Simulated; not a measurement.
This session for a geometry optimisation of C3H8OSi, SMILES CC1OC[SiH2]1 with the DFT code, driven from Python holds a mistake.

Notebook, run cell by cell (the value of a cell's last expression is shown):

**Cell 1**
```python
import itertools
import warnings

import dft as az
from ase.data import atomic_numbers, covalent_radii
import numpy as np

BASIS_SET = "6-31G*"
XC = "b3lyp"

warnings.simplefilter("ignore", az.DeckWarning)
```

**Cell 2**
```python
geometry_ang = [
    ("C", (-1.4527, 0.7063, 0.1874)),
    ("C", (-0.4621, -0.2489, 0.6343)),
    ("O", (-0.3555, -1.3383, -0.3126)),
    ("C", (0.9234, -0.8969, -1.0229)),
    ("Si", (1.344, 0.1901, 0.3748)),
    ("H", (-1.5116, 1.6505, 0.8222)),
    ("H", (-1.3125, 1.0898, -0.8507)),
    ("H", (-2.4612, 0.3199, 0.2136)),
    ("H", (-0.6632, -0.6052, 1.6843)),
    ("H", (0.5871, -0.4103, -1.9337)),
    ("H", (1.5154, -1.7405, -1.2037)),
    ("H", (2.3006, -0.3969, 1.3974)),
    ("H", (1.5686, 1.6456, 0.0244)),
]
system = az.Crystal.molecule()
for symbol, xyz in geometry_ang:
    system = system.atom(symbol, xyz)
```

**Cell 3**
```python
calc = (
    system.calculation()
    .basis(gaussian=BASIS_SET)
    .functional(XC)
)
symbols = [site.symbol for site in system.cartesian_sites]
start = np.array([site.position_ang for site in system.cartesian_sites], dtype=float)
rep = calc.relax(force_tolerance=0.005, max_steps=30).report
end = np.array(rep["positions_ang"])
```
Output:
```text
Traceback (most recent call last):
  File "<cell 3>", line 8, in <module>
    rep = calc.relax(force_tolerance=0.005, max_steps=30).report
          ^^^^^^^^^^^^^^^^^^^^^^^^^^^^^^^^^^^^^^^^^^^^^^^^^^^^^^
AttributeError: 'Calculation' object has no attribute 'report'
```

What is wrong, and how is it mended?

The fault: the calculation is never run. The correction:

```diff
--- before
+++ after
@@
 start = np.array([site.position_ang for site in system.cartesian_sites], dtype=float)
-rep = calc.relax(force_tolerance=0.005, max_steps=30).report
+rep = calc.relax(force_tolerance=0.005, max_steps=100).run(threads=1, backend="cpu").report
 end = np.array(rep["positions_ang"])
```

Notebook, run cell by cell (the value of a cell's last expression is shown):

(earlier cells as before)

**Cell 3**
```python
calc = (
    system.calculation()
    .basis(gaussian=BASIS_SET)
    .functional(XC)
)
symbols = [site.symbol for site in system.cartesian_sites]
start = np.array([site.position_ang for site in system.cartesian_sites], dtype=float)
rep = calc.relax(force_tolerance=0.005, max_steps=100).run(threads=1, backend="cpu").report
end = np.array(rep["positions_ang"])
```

**Cell 4**
```python
print(f"E = {rep['free_energy_ev']:.6f} eV = {rep['free_energy_ev'] / 27.211386246:.7f} Ha")
print("converged:", rep["converged"], " doubts:", rep["published_state_doubts"] or "none")

radius = [covalent_radii[atomic_numbers[s]] for s in symbols]
span = lambda where, i, j: np.linalg.norm(where[i] - where[j])
bonded = [(i, j) for i, j in itertools.combinations(range(len(symbols)), 2) if min(span(start, i, j), span(end, i, j)) < 1.2 * (radius[i] + radius[j])]
print("pair        before    after (A)")
for i, j in bonded:
    print(f"{symbols[i]}{i}-{symbols[j]}{j}".ljust(10), f"{span(start, i, j):8.4f} {span(end, i, j):8.4f}")
for first, second in list(itertools.combinations(bonded, 2)):
    shared = set(first) & set(second)
    if shared and symbols[(j := shared.pop())] != "H":
        i, k = sorted((set(first) | set(second)) - {j})
        u, v = end[i] - end[j], end[k] - end[j]
        angle = np.degrees(np.arccos(np.clip(u @ v / np.linalg.norm(u) / np.linalg.norm(v), -1, 1)))
        print(f"final angle {symbols[i]}{i}-{symbols[j]}{j}-{symbols[k]}{k}: {angle:.2f} deg")
```
Output:
```text
E = -13164.923517 eV = -483.8020158 Ha
converged: True  doubts: none
pair        before    after (A)
C0-C1        1.4469   1.5198
C0-H5        1.1393   1.0969
C0-H6        1.1155   1.0953
C0-H7        1.0803   1.0969
C1-O2        1.4473   1.4629
C1-Si4       1.8767   1.9170
C1-H8        1.1269   1.1014
O2-C3        1.5281   1.4533
C3-Si4       1.8199   1.9092
C3-H9        1.0860   1.0958
C3-H10       1.0463   1.0994
Si4-H11      1.5183   1.4914
Si4-H12      1.5138   1.4904
final angle C1-C0-H5: 110.43 deg
final angle C1-C0-H6: 111.50 deg
final angle C1-C0-H7: 110.39 deg
final angle C0-C1-O2: 110.71 deg
final angle C0-C1-Si4: 122.11 deg
final angle C0-C1-H8: 109.61 deg
final angle H5-C0-H6: 108.42 deg
final angle H5-C0-H7: 108.06 deg
final angle H6-C0-H7: 107.92 deg
final angle O2-C1-Si4: 89.70 deg
final angle O2-C1-H8: 109.29 deg
final angle C1-O2-C3: 104.31 deg
final angle Si4-C1-H8: 113.31 deg
final angle C1-Si4-C3: 74.01 deg
final angle C1-Si4-H11: 119.91 deg
final angle C1-Si4-H12: 115.59 deg
final angle O2-C3-Si4: 90.29 deg
final angle O2-C3-H9: 110.26 deg
final angle O2-C3-H10: 111.26 deg
final angle Si4-C3-H9: 119.38 deg
final angle Si4-C3-H10: 116.05 deg
final angle C3-Si4-H11: 119.46 deg
final angle C3-Si4-H12: 116.12 deg
final angle H9-C3-H10: 108.23 deg
final angle H11-Si4-H12: 108.58 deg
```

**Cell 5**
```python
charges = rep["charge_distribution"]
dipole = np.array(charges["dipole_moment_e_ang"]) * 4.803205
print("dipole (D): {:.3f} {:.3f} {:.3f}, length {:.3f}".format(*dipole, np.linalg.norm(dipole)))
print("atom  Mulliken   Lowdin")
for symbol, m, l in zip(symbols, charges["mulliken_charges_e"], charges["lowdin_charges_e"]):
    print(f"{symbol:4s} {m:9.3f} {l:8.3f}")
```
Output:
```text
dipole (D): 0.957 0.638 0.761, length 1.379
atom  Mulliken   Lowdin
C       -0.449   -0.322
C       -0.004   -0.185
O       -0.497   -0.161
C       -0.201   -0.247
Si       0.396    0.326
H        0.142    0.123
H        0.155    0.126
H        0.159    0.121
H        0.138    0.123
H        0.156    0.119
H        0.148    0.118
H       -0.072   -0.073
H       -0.072   -0.069
```

What to keep in mind:
- Total energies depend on the basis set; only differences at equal settings carry meaning.
- The end point is the stationary point reached from this start; no frequency run checks that it is a minimum, and the basis set is modest.
- The Löwdin charges here are taken after orthogonalising the functions within each atom; they differ from plain Löwdin charges, and their signs can be unphysical.
- b3lyp holds the VWN-RPA fit, as in Gaussian; the form of ORCA and Turbomole is b3lyp5.
- Wall time of the script: 83 s on 1 thread of Arm Neoverse V2 (shared host), peak memory 0.28 GiB.
